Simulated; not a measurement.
# SiH3Ru16: the cost of one run

Program: an electronic-structure code. Level of theory: DFT PBE+D3(BJ), scalar-relativistic, plane waves, PAW. These are calculated values, not measurements.

2 further runs of the same task are left out: 2 set aside as unsound or not needed.

## 1. Starting point

The structure is trigonal, space group P3m1 (No. 156). The conventional cell has a = 2.698 Å, b = 2.698 Å, c = 22.399 Å, α = 90.00°, β = 90.00°, γ = 120.00°. Around Ru (site symmetry 3m) lie 9 Ru at 2.64 to 2.70 Å. Ru (site symmetry 3m) has 12 Ru at 2.64 to 2.70 Å as nearest neighbours. Ru (site symmetry 3m) is surrounded by 12 Ru at 2.59 to 2.70 Å. Ru (site symmetry 3m) has 9 Ru at 2.59 to 2.70 Å as nearest neighbours.

As a file:

```xyz
16
Lattice="5.3952 0.0000 0.0000 -2.6976 4.6724 0.0000 0.0000 0.0000 22.3987" Properties=species:S:1:pos:R:3 pbc="T T T"
Ru    1.3488    0.7787    8.0000
Ru    0.0000    3.1149    8.0000
Ru    4.0464    0.7787    8.0000
Ru    2.6976    3.1149    8.0000
Ru    0.0000    1.5575   10.1329
Ru   -1.3488    3.8936   10.1329
Ru    2.6976    1.5575   10.1329
Ru    1.3488    3.8936   10.1329
Ru    1.3488    0.7787   12.2801
Ru    0.0000    3.1149   12.2801
Ru    4.0464    0.7787   12.2801
Ru    2.6976    3.1149   12.2801
Ru    0.0000    1.5575   14.3467
Ru   -1.3488    3.8936   14.3467
Ru    2.6976    1.5575   14.3467
Ru    1.3488    3.8936   14.3467
```

Planes are indexed in the bulk's conventional cell (P6_3/mmc (No. 194)), a = 2.698 Å, b = 2.698 Å, c = 4.266 Å, α = 90.00°, β = 90.00°, γ = 120.00°.

It is a (001) slab, 6.4 Å thick as cut, with 16 Å of vacuum, in a 2×2 surface cell; its outer planes are Ru (top) and Ru (bottom). An earlier relaxation, lower half held, gave -94057.9423 eV, work function 4.97 eV (top face), 5.00 eV (bottom face), dipole along +c 0.005 e·Å per cell.

## 2. SiH3, anchor, over a top (Ru) site

Input file input.yaml:

```yaml
crystal:
  lattice:
    - [5.3951895486, 0.0, 0.0]
    - [-2.6975947743, 4.6723712073, 0.0]
    - [0.0, 0.0, 24.9083370079]
  atoms:
    - { symbol: Ru, position: [0.3333333333, 0.1666666667, 0.321177604] }
    - { symbol: Ru, position: [0.3333333333, 0.6666666667, 0.321177604] }
    - { symbol: Ru, position: [0.8333333333, 0.1666666667, 0.321177604] }
    - { symbol: Ru, position: [0.8333333333, 0.6666666667, 0.321177604] }
    - { symbol: Ru, position: [0.1666666667, 0.3333333333, 0.4068079292] }
    - { symbol: Ru, position: [0.1666666667, 0.8333333333, 0.4068079292] }
    - { symbol: Ru, position: [0.6666666667, 0.3333333333, 0.4068079292] }
    - { symbol: Ru, position: [0.6666666667, 0.8333333333, 0.4068079292] }
    - { symbol: Ru, position: [0.3333333333, 0.1666666667, 0.4930105051] }
    - { symbol: Ru, position: [0.3333333333, 0.6666666667, 0.4930105051] }
    - { symbol: Ru, position: [0.8333333333, 0.1666666667, 0.4930105051] }
    - { symbol: Ru, position: [0.8333333333, 0.6666666667, 0.4930105051] }
    - { symbol: Ru, position: [0.1666666667, 0.3333333333, 0.5759786173] }
    - { symbol: Ru, position: [0.1666666667, 0.8333333333, 0.5759786173] }
    - { symbol: Ru, position: [0.6666666667, 0.3333333333, 0.5759786173] }
    - { symbol: Ru, position: [0.6666666667, 0.8333333333, 0.5759786173] }
    - { symbol: Si, position: [0.1666666667, 0.3333333333, 0.6835731147], spin: 1.0 }
    - { symbol: H, position: [0.4632937373, 0.4447927748, 0.70403253] }
    - { symbol: H, position: [0.0552072252, 0.5185009625, 0.70403253] }
    - { symbol: H, position: [-0.0185009625, 0.0367062627, 0.70403253] }
basis:
  ecutwfc: 420
kpoints:
  mp_grid: { grid: [4, 4, 1] }
hamiltonian:
  xc: pbe
  dispersion: d3bj
scf:
  occupations: { method: gaussian, width: 0.1 }
output:
  forces: true
  eigenvalues: true
  populations: true
magnetization:
  spin_polarized: true
relax:
  adjacent_minimum: "off"
  f_tol: 0.04
  max_steps: 100
  constraints: [{ sites: [0, 1, 2, 3, 4, 5, 6, 7] }]
efield:
  axis: 3
  dipole_correction: true
  ramp_width: 0.04
```

Launch:

```
> dft run input.yaml --threads 8 --pin off --max-ram 20480MiB --backend cpu --events-out ev --progress --plain --runs-dir out
```

Q: Estimate wall time and peak memory on 8 threads of Intel Xeon at 2.50GHz (Skylake/Cascade Lake), shared host.

About 5.2 min, with a peak of 3 GiB.
